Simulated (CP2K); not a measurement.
# AM1 run of CH2BClS (SMILES ClB1CS1)

Aim: the energy change on altering one bond length of CH2BClS at AM1, from 2 runs. 

The calculation is run with CP2K 2026.2.

7 further runs of the same task are left out: 2 that didn't finish, 5 set aside as unsound or not needed.

### Step 1. Starting point

CH2BClS has 6 atoms, charge 0, and is taken as a singlet. SMILES: `ClB1CS1`. The coordinates come from a GFN2-xTB relaxation.

Bond lengths: Cl1–B2 1.682 Å, B2–C3 1.539 Å, B2–S4 1.747 Å, C3–S4 1.865 Å, C3–H5 1.083 Å, C3–H6 1.083 Å. Angles: Cl1–B2–C3 147.3°, Cl1–B2–S4 143.9°, C3–B2–S4 68.8°, B2–C3–S4 60.9°, B2–S4–C3 50.3°, B2–C3–H5 122.6°, B2–C3–H6 122.6°, S4–C3–H5 112.9°, S4–C3–H6 112.8°, H5–C3–H6 112.2°.

### Step 2. The energy at AM1

molecule.pdb

```
HETATM    1 Cl   MOL A   1      -1.006  -2.219   0.274  1.00  0.00          CL
HETATM    2 B    MOL A   1      -0.530  -0.643  -0.071  1.00  0.00           B
HETATM    3 C    MOL A   1       0.516   0.468   0.133  1.00  0.00           C
HETATM    4 S    MOL A   1      -0.972   0.807  -0.939  1.00  0.00           S
HETATM    5 H    MOL A   1       1.448   0.501  -0.418  1.00  0.00           H
HETATM    6 H    MOL A   1       0.544   1.087   1.021  1.00  0.00           H
END
```

job.inp

```
&GLOBAL
  PROJECT job
  RUN_TYPE ENERGY
  PRINT_LEVEL MEDIUM
&END GLOBAL

&FORCE_EVAL
  METHOD QUICKSTEP
  &DFT
    CHARGE 0
    MULTIPLICITY 1
    ! Quickstep
    &QS
      METHOD AM1
      EPS_DEFAULT 1.0E-10
      &SE
        &COULOMB
          CUTOFF [angstrom] 50
          RC_RANGE [angstrom] 0
        &END COULOMB
        &EXCHANGE
          CUTOFF [angstrom] 50
          RC_RANGE [angstrom] 0
        &END EXCHANGE
      &END SE
    &END QS
    &POISSON
      PERIODIC NONE
      POISSON_SOLVER ANALYTIC
    &END POISSON
    ! self-consistent field
    &SCF
      SCF_GUESS ATOMIC
      EPS_SCF 1.0E-06
      MAX_SCF 150
      ADDED_MOS 8
      &DIAGONALIZATION
        ALGORITHM STANDARD
      &END DIAGONALIZATION
      &MIXING
        METHOD DIRECT_P_MIXING
        ALPHA 0.4
      &END MIXING
    &END SCF
    ! extra output
    &PRINT
      &MOMENTS
        PERIODIC F
        REFERENCE COM
        MAX_MOMENT 1
      &END MOMENTS
      &MO ON
        ENERGIES T
        OCCUPATION_NUMBERS T
        NDIGITS 6
        &EACH
          QS_SCF 0
        &END EACH
        ADD_LAST NUMERIC
      &END MO
      &HIRSHFELD OFF
      &END HIRSHFELD
    &END PRINT
  &END DFT
  &SUBSYS
    ! box in angstrom
    &CELL
      ABC [angstrom] 14.5 15.3 14
      PERIODIC NONE
    &END CELL
    &TOPOLOGY
      COORD_FILE_NAME molecule.pdb
      COORD_FILE_FORMAT PDB
      CONN_FILE_FORMAT OFF
      &CENTER_COORDINATES
      &END CENTER_COORDINATES
    &END TOPOLOGY
  &END SUBSYS
&END FORCE_EVAL
```

Started as:

```sh
$ OMP_NUM_THREADS=1 cp2k.psmp -i job.inp > job.out 2>&1
```

Standard output:

```text
CP2K| version string:                                       CP2K version 2026.2
 CP2K| Input file name                                                   job.inp

 GLOBAL| Basis set file name                                           BASIS_SET
 GLOBAL| Potential file name                                           POTENTIAL
 GLOBAL| Coordinate file name                                       molecule.pdb
 GLOBAL| Method name                                                        CP2K
 GLOBAL| Project name                                                        job
 GLOBAL| Run type                                                         ENERGY
 GLOBAL| FFT library                                                       FFTW3
 GLOBAL| Diagonalization library                                       ScaLAPACK
 GLOBAL| Global print level                                               MEDIUM
 GLOBAL| Total number of message passing processes                             1
 GLOBAL| Number of threads for this process                                    1
 GLOBAL| CPU model name                                                  UNKNOWN

 CELL| Volume [angstrom^3]:                                          3105.900000
 CELL| Vector a [angstrom]:      14.500     0.000     0.000   |a| =    14.500000
 CELL| Vector b [angstrom]:       0.000    15.300     0.000   |b| =    15.300000
 CELL| Vector c [angstrom]:       0.000     0.000    14.000   |c| =    14.000000
 CELL| Angle (b,c), alpha [degree]:                                    90.000000
 CELL| Angle (a,c), beta  [degree]:                                    90.000000
 CELL| Angle (a,b), gamma [degree]:                                    90.000000
 CELL| Numerically orthorhombic:                                             YES
 CELL| Periodicity                                                          NONE

                                   2008 - 2015

 SEMIEMPIRICAL|                             Coulomb Integral cutoff/taper values
 SEMIEMPIRICAL| Cutoff [a.u.]                                             94.486
 SEMIEMPIRICAL| Taper  [a.u.]                                             94.486
 SEMIEMPIRICAL| Range  [a.u.]                                              0.000

 SEMIEMPIRICAL|                            Exchange Integral cutoff/taper values
 SEMIEMPIRICAL| Cutoff [a.u.]                                             94.486
 SEMIEMPIRICAL| Taper  [a.u.]                                             94.486
 SEMIEMPIRICAL| Range  [a.u.]                                              0.000

 *** WARNING in qs_environment.F:2210 :: More added MOs requested than     ***
 *** available. The full set of unoccupied MOs will be used. Use           ***
 *** 'ADDED_MOS -1' to always use all available MOs and to get rid of this ***
 *** warning.                                                              ***

 ATOMIC KIND INFORMATION

  1. Atomic kind: CL                                    Number of atoms:       1

     Orbital Basis Set                                           Chlorine_STO-6G

       Number of orbital shell sets:                                           2
       Number of orbital shells:                                               2
       Number of primitive Cartesian functions:                               12
       Number of Cartesian basis functions:                                    4
       Number of spherical basis functions:                                    4
       Norm type:                                                              2

     AE Potential information for                                       Chlorine
       Gaussian exponent of the core charge distribution:               2.040608
       Electronic configuration (s p d ...):                       2   5   0   0

  2. Atomic kind: B                                     Number of atoms:       1

     Orbital Basis Set                                              Boron_STO-6G

       Number of orbital shell sets:                                           2
       Number of orbital shells:                                               2
       Number of primitive Cartesian functions:                               12
       Number of Cartesian basis functions:                                    4
       Number of spherical basis functions:                                    4
       Norm type:                                                              2

     AE Potential information for                                          Boron
       Gaussian exponent of the core charge distribution:               2.974420
       Electronic configuration (s p d ...):                       2   1   0   0

  3. Atomic kind: C                                     Number of atoms:       1

     Orbital Basis Set                                             Carbon_STO-6G

       Number of orbital shell sets:                                           2
       Number of orbital shells:                                               2
       Number of primitive Cartesian functions:                               12
       Number of Cartesian basis functions:                                    4
       Number of spherical basis functions:                                    4
       Norm type:                                                              2

     AE Potential information for                                         Carbon
       Gaussian exponent of the core charge distribution:               3.373250
       Electronic configuration (s p d ...):                       2   2   0   0

  4. Atomic kind: S                                     Number of atoms:       1

     Orbital Basis Set                                             Sulfur_STO-6G

       Number of orbital shell sets:                                           2
       Number of orbital shells:                                               2
       Number of primitive Cartesian functions:                               12
       Number of Cartesian basis functions:                                    4
       Number of spherical basis functions:                                    4
       Norm type:                                                              2

     AE Potential information for                                         Sulfur
       Gaussian exponent of the core charge distribution:               1.922338
       Electronic configuration (s p d ...):                       2   4   0   0

  5. Atomic kind: H                                     Number of atoms:       2

     Orbital Basis Set                                           Hydrogen_STO-6G

       Number of orbital shell sets:                                           1
       Number of orbital shells:                                               1
       Number of primitive Cartesian functions:                                6
       Number of Cartesian basis functions:                                    1
       Number of spherical basis functions:                                    1
       Norm type:                                                              2

     AE Potential information for                                       Hydrogen
       Gaussian exponent of the core charge distribution:              12.500000
       Electronic configuration (s p d ...):                       1   0   0   0

 MOLECULE KIND INFORMATION

 All atoms are their own molecule, skipping detailed information

 TOTAL NUMBERS AND MAXIMUM NUMBERS

  Total number of            - Atomic kinds:                                   5
                             - Atoms:                                          6
                             - Shell sets:                                    10
                             - Shells:                                        10
                             - Primitive Cartesian functions:                 60
                             - Cartesian basis functions:                     18
                             - Spherical basis functions:                     18

  Maximum angular momentum of the orbital basis functions:                     1

 MODULE QUICKSTEP: ATOMIC COORDINATES IN ANGSTROM

   Atom Kind Element         X             Y             Z       Z(eff)     Mass
      1    1 CL   17      6.023000      5.997000      7.233000   7.0000  35.4530
      2    2 B     5      6.499000      7.573000      6.888000   3.0000  10.8110
      3    3 C     6      7.545000      8.684000      7.092000   4.0000  12.0107
      4    4 S    16      6.057000      9.023000      6.020000   6.0000  32.0650
      5    5 H     1      8.477000      8.717000      6.541000   1.0000   1.0079
      6    5 H     1      7.573000      9.303000      7.980000   1.0000   1.0079

 SCF PARAMETERS         Density guess:                                    ATOMIC
                        --------------------------------------------------------
                        max_scf:                                             150
                        max_scf_history:                                       0
                        max_diis:                                              4
                        --------------------------------------------------------
                        eps_scf:                                        1.00E-06
                        eps_scf_history:                                0.00E+00
                        eps_diis:                                       1.00E-01
                        eps_eigval:                                     1.00E-05
                        --------------------------------------------------------
                        level_shift [a.u.]:                             0.000000
                        added MOs                                         7    0
                        --------------------------------------------------------
                        Mixing method:                           DIRECT_P_MIXING
                        --------------------------------------------------------
                        No outer SCF

 PW_GRID| Information for grid number                                          1
 PW_GRID| Cutoff [a.u.]                                                      1.0
 PW_GRID| spherical cutoff:                                                   NO
 PW_GRID|   Bounds   1             -7       7                Points:          15
 PW_GRID|   Bounds   2             -7       7                Points:          15
 PW_GRID|   Bounds   3             -6       5                Points:          12
 PW_GRID| Volume element (a.u.^3)   7.763         Volume (a.u.^3)     20959.6524
 PW_GRID| Grid span                                                    FULLSPACE

 POISSON| Solver                                                        ANALYTIC
 POISSON| Periodicity                                                       NONE

 Extrapolation method: initial_guess

 Number of electrons:                                                         22
 Number of occupied orbitals:                                                 11
 Number of molecular orbitals:                                                18

 Number of orbital functions:                                                 18
 Number of independent orbital functions:                                     18

 SCF WAVEFUNCTION OPTIMIZATION

  Step     Update method      Time    Convergence         Total energy    Change
  ------------------------------------------------------------------------------
     1 P_Mix/Diag. 0.40E+00    0.0     0.65673780       -25.0804419729 -2.51E+01
     2 P_Mix/Diag. 0.40E+00    0.0     0.41127051       -26.4193719995 -1.34E+00
     3 P_Mix/Diag. 0.40E+00    0.0     0.25575727       -27.3938475731 -9.74E-01
     4 P_Mix/Diag. 0.40E+00    0.0     0.15898647       -28.0473342422 -6.53E-01
     5 P_Mix/Diag. 0.40E+00    0.0     0.12888919       -28.4674696669 -4.20E-01
     6 P_Mix/Diag. 0.40E+00    0.0     0.10157292       -28.7313679387 -2.64E-01
     7 P_Mix/Diag. 0.40E+00    0.0     0.07883577       -28.8949403549 -1.64E-01
     8 DIIS/Diag.  0.81E-02    0.0     0.11004754       -28.9955530906 -1.01E-01
     9 P_Mix/Diag. 0.40E+00    0.0     0.00203915       -29.1538916034 -1.58E-01
    10 DIIS/Diag.  0.11E-03    0.0     0.00223150       -29.1538931081 -1.50E-06
    11 DIIS/Diag.  0.20E-03    0.0     0.00071274       -29.1538973456 -4.24E-06
    12 DIIS/Diag.  0.27E-03    0.0     0.00022828       -29.1538965357  8.10E-07
    13 DIIS/Diag.  0.27E-03    0.0     0.00017909       -29.1538963804  1.55E-07
    14 DIIS/Diag.  0.30E-03    0.0     0.00266879       -29.1538960767  3.04E-07
    15 DIIS/Diag.  0.23E-04    0.0     0.00007163       -29.1538983245 -2.25E-06
    16 DIIS/Diag.  0.10E-04    0.0     0.00003745       -29.1538983321 -7.57E-09
    17 DIIS/Diag.  0.16E-05    0.0     0.00000537       -29.1538983336 -1.50E-09
    18 DIIS/Diag.  0.64E-06    0.0     0.00000267       -29.1538983336 -5.51E-11
    19 DIIS/Diag.  0.14E-06    0.0     0.00000079       -29.1538983336 -8.94E-12

  *** SCF run converged in    19 steps ***

  Core-core repulsion energy [eV]:                           1061.16577889688256
  Core Hamiltonian energy [eV]:                             -1264.29122679041143
  Two-electron integral energy [eV]:                        -1180.38494115520780
  Electronic energy [eV]:                                   -1854.48369736801533

  Total energy [eV]:                                         -793.31791847113288

  Atomic reference energy [eV]:                               793.20675100120195
  Heat of formation [kcal/mol]:                                -2.56358296080616

 MO| EIGENVALUES AND OCCUPATION NUMBERS
 MO|
 MO|  Index      Eigenvalue [a.u.]        Eigenvalue [eV]             Occupation
 MO|      1              -1.405553             -38.247054               2.000000
 MO|      2              -1.167298             -31.763799               2.000000
 MO|      3              -0.795649             -21.650721               2.000000
 MO|      4              -0.650389             -17.697978               2.000000
 MO|      5              -0.569852             -15.506463               2.000000
 MO|      6              -0.538919             -14.664726               2.000000
 MO|      7              -0.499946             -13.604231               2.000000
 MO|      8              -0.489094             -13.308926               2.000000
 MO|      9              -0.442898             -12.051875               2.000000
 MO|     10              -0.393805             -10.715982               2.000000
 MO|     11              -0.358079              -9.743834               2.000000
 MO|     12              -0.017054              -0.464061               0.000000
 MO|     13               0.006347               0.172705               0.000000
 MO|     14               0.016481               0.448481               0.000000
 MO|     15               0.079793               2.171285               0.000000
 MO|     16               0.138050               3.756533               0.000000
 MO|     17               0.147904               4.024664               0.000000
 MO|     18               0.155361               4.227580               0.000000
 MO| Sum:                                                              22.000000
 MO| E(Fermi):           -0.358079 a.u.         -9.743834 eV
 MO| Band gap:            0.341025 a.u.          9.279772 eV

 POPULATION ANALYSIS

  # Atom   Element   Kind        Atomic population                    Net charge
       1      CL        1                 6.987671                      0.012329
       2      B         2                 2.921998                      0.078002
       3      C         3                 4.287836                     -0.287836
       4      S         4                 6.068399                     -0.068399
       5      H         5                 0.867013                      0.132987
       6      H         5                 0.867083                      0.132917
 # Total charge                          22.000000                     -0.000000

 SE_DIPOLE| Dipole type                                             non-periodic
 SE_DIPOLE| Moment [a.u.]          -0.45545092       0.21644812      -0.37368773
 SE_DIPOLE| Moment [Debye]         -1.15764066       0.55015618      -0.94981937
 SE_DIPOLE| Derivative [a.u.]       0.00000000       0.00000000       0.00000000

 ENERGY| Total FORCE_EVAL ( QS ) energy [hartree]            -29.153898333619342

 MEMORY| Estimated peak process memory [MiB]                                 138

 -------------------------------------------------------------------------------
 ----                             MULTIGRID INFO                            ----
 -------------------------------------------------------------------------------
 total grid count     :          2970              cutoff [a.u.]            1.00

 -------------------------------------------------------------------------------
 -                                                                             -
 -                                T I M I N G                                  -
 -                                                                             -
 -------------------------------------------------------------------------------
 SUBROUTINE                       CALLS  ASD         SELF TIME        TOTAL TIME
                                MAXIMUM       AVERAGE  MAXIMUM  AVERAGE  MAXIMUM
 CP2K                                 1  1.0    0.003    0.003    0.043    0.043
 qs_energies                          1  2.0    0.000    0.000    0.032    0.032
 scf_env_do_scf                       1  3.0    0.000    0.000    0.030    0.030
 scf_env_do_scf_inner_loop           19  4.0    0.001    0.001    0.030    0.030
 qs_scf_new_mos                      19  5.0    0.000    0.000    0.021    0.021
 calculate_dm_sparse                 19  6.0    0.000    0.000    0.014    0.014
 cp_dbcsr_plus_fm_fm_t               19  7.0    0.000    0.000    0.013    0.013
 dbcsr_multiply_generic              19  8.0    0.001    0.001    0.010    0.010
 qs_ks_update_qs_env                 19  5.0    0.000    0.000    0.006    0.006
 rebuild_ks_matrix                   19  6.0    0.000    0.000    0.006    0.006
 build_se_fock_matrix                19  7.0    0.000    0.000    0.006    0.006
 make_m2s                            38  9.0    0.000    0.000    0.005    0.005
 qs_init_subsys                       1  2.0    0.001    0.001    0.005    0.005
 build_fock_matrix_coulomb           19  8.0    0.001    0.001    0.005    0.005
 dbcsr_finalize                     336 10.2    0.001    0.001    0.003    0.003
 -------------------------------------------------------------------------------

 -------------------------------------------------------------------------------
```

Run time: 0.4 s. Hardware: 1 thread of Arm Neoverse N1, shared host; peak memory 0.14 GiB.

(Continued in part 2 of 2.)
